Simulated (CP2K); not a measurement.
**C3H5FSn (SMILES C[C]1=[C](F)[SnH2]1): AM1**

What is the energy difference between two shapes of C3H5FSn at AM1? Input form: an ASE script.

The results are computed with CP2K 2026.2.

3 further runs of the same task are left out: 2 that didn't finish, 1 set aside as unsound or not needed.

### Step 1. The molecule

C3H5FSn has 10 atoms, charge 0, and is taken as a singlet. As SMILES, `C[C]1=[C](F)[SnH2]1`. Geometry: a rough force-field guess.

Bond lengths: C1–C2 1.443 Å, C2–C3 1.408 Å, C3–F4 1.410 Å, C2–Sn5 2.015 Å, C3–Sn5 2.010 Å, C1–H6 1.086 Å, C1–H7 1.161 Å, C1–H8 1.102 Å, Sn5–H9 1.811 Å, Sn5–H10 1.722 Å. Some angles: C1–C2–C3 143.7°, C1–C2–Sn5 146.9°, C3–C2–Sn5 69.4°, C2–C3–F4 150.4°, C2–C3–Sn5 69.7°, F4–C3–Sn5 139.9°, C2–Sn5–C3 40.9°, C2–C1–H6 113.3°, C2–C1–H7 107.4°, C2–C1–H8 110.4°.

### Step 2. Energy and forces at AM1

job.py reads:

```python
import numpy as np
from ase import Atoms
from ase.calculators.cp2k import CP2K

atoms = Atoms(['C', 'C', 'C', 'F', 'Sn', 'H', 'H', 'H', 'H', 'H'],
              positions=[(-1.407900, -0.536800, -0.331200),
                         (-0.024600, -0.253100, -0.032300),
                         (1.240700, -0.842700, 0.151100),
                         (2.067300, -1.984100, 0.185200),
                         (1.361600, 1.151700, 0.372900),
                         (-1.895500, -1.141000, 0.427500),
                         (-1.973800, 0.477000, -0.347100),
                         (-1.504000, -0.955800, -1.345600),
                         (0.816700, 1.871500, 1.943200),
                         (1.402600, 2.162300, -1.020800)])
atoms.set_cell([16.0, 16.1, 15.3])
atoms.center()
inp = """
&FORCE_EVAL
  METHOD Quickstep
  &DFT
    CHARGE 0
    MULTIPLICITY 1
    &QS
      METHOD AM1
      EPS_DEFAULT 1.0E-10
      &SE
        &COULOMB
          CUTOFF [angstrom] 50
          RC_RANGE [angstrom] 0
        &END COULOMB
        &EXCHANGE
          CUTOFF [angstrom] 50
          RC_RANGE [angstrom] 0
        &END EXCHANGE
      &END SE
    &END QS
    &POISSON
      PERIODIC NONE
      POISSON_SOLVER ANALYTIC
    &END POISSON
    &SCF
      SCF_GUESS ATOMIC
      EPS_SCF 1.0E-06
      MAX_SCF 100
      ADDED_MOS 2
      &DIAGONALIZATION
        ALGORITHM STANDARD
      &END DIAGONALIZATION
      &MIXING
        METHOD DIRECT_P_MIXING
        ALPHA 0.4
      &END MIXING
    &END SCF
    &PRINT
      &MOMENTS
        PERIODIC F
        REFERENCE COM
        MAX_MOMENT 1
      &END MOMENTS
      &MO ON
        ENERGIES T
        OCCUPATION_NUMBERS T
        NDIGITS 6
        &EACH
          QS_SCF 0
        &END EACH
        ADD_LAST NUMERIC
      &END MO
      &HIRSHFELD OFF
      &END HIRSHFELD
    &END PRINT
  &END DFT
  &SUBSYS
  &END SUBSYS
&END FORCE_EVAL
"""
cp2k = CP2K(command="cp2k.psmp -s", label="molecule", inp=inp, basis_set=None, basis_set_file=None, potential_file=None, pseudo_potential=None, xc=None, cutoff=None, max_scf=None, charge=None, uks=False,
            force_eval_method=None, print_level="LOW", poisson_solver=None, stress_tensor=False)
atoms.calc = cp2k
e = atoms.get_potential_energy()
f = atoms.get_forces()
print(f"energy = {e:.6f} eV")
print("forces (eV/angstrom):")
for s, v in zip(atoms.get_chemical_symbols(), f):
    print(f"{s:2s} {v[0]:10.5f} {v[1]:10.5f} {v[2]:10.5f}")
```

On the command line:

```bash
$ OMP_NUM_THREADS=1 python job.py
```

The program printed:

```text
energy = -1016.494887 eV
forces (eV/angstrom):
C     0.13970    1.73176   -0.33569
C     3.27810   -3.49034    0.37783
C    -0.53369   -2.10383   -0.37779
F    -3.80107    3.44545   -0.33193
Sn   -0.17515    3.89864    1.04826
H    -0.41168   -0.85510    0.61864
H     0.41110   -0.87576   -0.00201
H    -0.18015   -0.50075   -0.44219
H     0.94148   -0.65487   -1.63748
H     0.33136   -0.59520    1.08236
```

molecule.out (excerpt; [...] marks lines left out):

```text
CP2K| version string:                                       CP2K version 2026.2
[...]
 GLOBAL| Method name                                                        CP2K
[...]
 GLOBAL| Run type                                                   ENERGY_FORCE
[...]
 *** WARNING in qs_kind_types.F:2264 :: Information provided in the input ***
 *** file regarding BASIS for KIND <C> will be ignored!                   ***
 *** WARNING in qs_kind_types.F:2264 :: Information provided in the input ***
 *** file regarding BASIS for KIND <F> will be ignored!                   ***
 *** WARNING in qs_kind_types.F:2264 :: Information provided in the input ***
 *** file regarding BASIS for KIND <Sn> will be ignored!                  ***
 *** WARNING in qs_kind_types.F:2264 :: Information provided in the input ***
 *** file regarding BASIS for KIND <H> will be ignored!                   ***
[...]
                             - Atoms:                                         10
[...]
                             - Spherical basis functions:                     25
[...]
 Number of electrons:                                                         28
[...]
     1 P_Mix/Diag. 0.40E+00    0.0     0.86233438       -30.9102243025 -3.09E+01
[...]
    18 DIIS/Diag.  0.11E-06    0.0     0.00000021       -37.3555013620 -4.50E-12
  *** SCF run converged in    18 steps ***
  Core-core repulsion energy [eV]:                           1796.59998194973878
  Core Hamiltonian energy [eV]:                             -1616.09801895334385
  Two-electron integral energy [eV]:                        -2393.99369942170551
  Electronic energy [eV]:                                   -2813.09486866419684
  Total energy [eV]:                                        -1016.49488671445795
  Atomic reference energy [eV]:                              1019.88714540158298
  Heat of formation [kcal/mol]:                                78.22734991056222
[...]
 SE_DIPOLE| Moment [Debye]         -0.08612230      -2.46125236      -0.23511546
 SE_DIPOLE| Derivative [a.u.]       0.00000000       0.00000000       0.00000000
 ENERGY| Total FORCE_EVAL ( QS ) energy [hartree]            -37.355501361962048
[...]
```

Run time: 1.4 s. Hardware: 1 thread of Arm Neoverse N1, shared host; peak memory 0.14 GiB.

### Step 3. The distorted shape at the same level

run.py reads:

```python
import numpy as np
from ase import Atoms
from ase.calculators.cp2k import CP2K

atoms = Atoms(['C', 'C', 'C', 'F', 'Sn', 'H', 'H', 'H', 'H', 'H'],
              positions=[(-1.386533, -0.548669, -0.314151),
                         (-0.040436, -0.270911, -0.048433),
                         (1.235941, -0.845352, 0.164720),
                         (2.081787, -1.942225, 0.195686),
                         (1.379467, 1.131689, 0.382963),
                         (-1.920301, -1.140434, 0.437693),
                         (-1.999716, 0.475024, -0.335259),
                         (-1.499766, -0.946183, -1.336760),
                         (0.789729, 1.867754, 1.977109),
                         (1.384448, 2.173875, -0.988084)])
atoms.set_cell([16.1, 16.1, 15.3])
atoms.center()
cp2k_input = """
&FORCE_EVAL
   METHOD Quickstep
   &DFT
      &QS
         METHOD AM1
         EPS_DEFAULT 1.0E-10
         &SE
            &COULOMB
               CUTOFF [angstrom] 50
               RC_RANGE [angstrom] 0
            &END COULOMB
            &EXCHANGE
               CUTOFF [angstrom] 50
               RC_RANGE [angstrom] 0
            &END EXCHANGE
         &END SE
      &END QS
      # no periodic images
      &POISSON
         PERIODIC NONE
         POISSON_SOLVER ANALYTIC
      &END POISSON
      # self-consistent field
      &SCF
         SCF_GUESS ATOMIC
         EPS_SCF 1.0E-06
         MAX_SCF 100
         ADDED_MOS 2
         &DIAGONALIZATION
            ALGORITHM STANDARD
         &END DIAGONALIZATION
         &MIXING
            METHOD DIRECT_P_MIXING
            ALPHA 0.4
         &END MIXING
      &END SCF
      &PRINT
         &MOMENTS
            PERIODIC F
            REFERENCE COM
            MAX_MOMENT 1
         &END MOMENTS
         &MO ON
            ENERGIES T
            OCCUPATION_NUMBERS T
            NDIGITS 6
            &EACH
               QS_SCF 0
            &END EACH
            ADD_LAST NUMERIC
         &END MO
         &HIRSHFELD OFF
         &END HIRSHFELD
      &END PRINT
   &END DFT
   &SUBSYS
   &END SUBSYS
&END FORCE_EVAL
"""
calculator = CP2K(command="cp2k.psmp -s", label="calc", inp=cp2k_input, basis_set=None, basis_set_file=None, potential_file=None, pseudo_potential=None, xc=None, cutoff=None, max_scf=None, charge=None, uks=False,
            force_eval_method=None, print_level="LOW", poisson_solver=None, stress_tensor=False)
atoms.calc = calculator
print("E / eV:", round(atoms.get_potential_energy(), 6))
forces = atoms.get_forces()
print(np.array2string(forces, precision=5, suppress_small=True))
print("largest force / (eV/A): %.4f" % np.linalg.norm(forces, axis=1).max())
```

On the command line:

```bash
$ OMP_NUM_THREADS=1 python run.py
```

The program printed:

```text
E / eV: -1016.331306
[[-2.45641  1.78877 -0.74535]
 [ 5.65309 -2.88763  1.26314]
 [-1.32368 -1.29987 -0.66197]
 [-3.27633  2.33282 -0.29207]
 [-0.54508  4.18372  1.26246]
 [-0.11645 -0.75012  0.4187 ]
 [ 0.90984 -1.34848  0.04344]
 [-0.24035 -0.5971  -0.47547]
 [ 1.03877 -0.78715 -1.85321]
 [ 0.35661 -0.63495  1.04033]]
largest force / (eV/A): 6.4723
```

calc.out (excerpt; [...] marks lines left out):

```text
CP2K| version string:                                       CP2K version 2026.2
[...]
 GLOBAL| Method name                                                        CP2K
[...]
 GLOBAL| Run type                                                   ENERGY_FORCE
[...]
 *** WARNING in qs_kind_types.F:2264 :: Information provided in the input ***
 *** file regarding BASIS for KIND <C> will be ignored!                   ***
 *** WARNING in qs_kind_types.F:2264 :: Information provided in the input ***
 *** file regarding BASIS for KIND <F> will be ignored!                   ***
 *** WARNING in qs_kind_types.F:2264 :: Information provided in the input ***
 *** file regarding BASIS for KIND <Sn> will be ignored!                  ***
 *** WARNING in qs_kind_types.F:2264 :: Information provided in the input ***
 *** file regarding BASIS for KIND <H> will be ignored!                   ***
[...]
                             - Atoms:                                         10
[...]
                             - Spherical basis functions:                     25
[...]
 Number of electrons:                                                         28
[...]
     1 P_Mix/Diag. 0.40E+00    0.0     0.84911804       -30.8887297251 -3.09E+01
[...]
    17 DIIS/Diag.  0.25E-06    0.0     0.00000045       -37.3494898682 -1.14E-11
  *** SCF run converged in    17 steps ***
  Core-core repulsion energy [eV]:                           1803.99138212937510
  Core Hamiltonian energy [eV]:                             -1615.95033717394699
  Two-electron integral energy [eV]:                        -2408.74470121121931
  Electronic energy [eV]:                                   -2820.32268777955642
  Total energy [eV]:                                        -1016.33130565018166
  Atomic reference energy [eV]:                              1019.88714540158298
  Heat of formation [kcal/mol]:                                81.99961916657459
[...]
 SE_DIPOLE| Moment [Debye]         -0.07627704      -2.23376761      -0.21978131
 SE_DIPOLE| Derivative [a.u.]       0.00000000       0.00000000       0.00000000
 ENERGY| Total FORCE_EVAL ( QS ) energy [hartree]            -37.349489868201942
[...]
```

It took 1.4 s on 1 thread of Arm Neoverse N1, shared host; peak memory 0.14 GiB.

### Step 4. Summary of results

At AM1:

| quantity | value |
| --- | --- |
| first shape: total energy | -37.35550 Eh |
| first shape: dipole moment | 2.47 D |
| first shape: HOMO energy | -9.16 eV |
| first shape: LUMO energy | -1.28 eV |
| first shape: HOMO–LUMO gap | 7.88 eV |
| first shape: heat of formation | 78.2 kcal/mol |
| distorted shape: total energy | -37.34949 Eh |
| distorted shape: dipole moment | 2.25 D |
| distorted shape: HOMO energy | -9.06 eV |
| distorted shape: LUMO energy | -1.29 eV |
| distorted shape: HOMO–LUMO gap | 7.78 eV |
| distorted shape: heat of formation | 82.0 kcal/mol |
| energy change with the atoms displaced | 0.164 eV |

With the atoms displaced the energy rises by 0.16 eV (15.8 kJ/mol). The first shape isn't relaxed at this level, so the change isn't measured from a minimum.
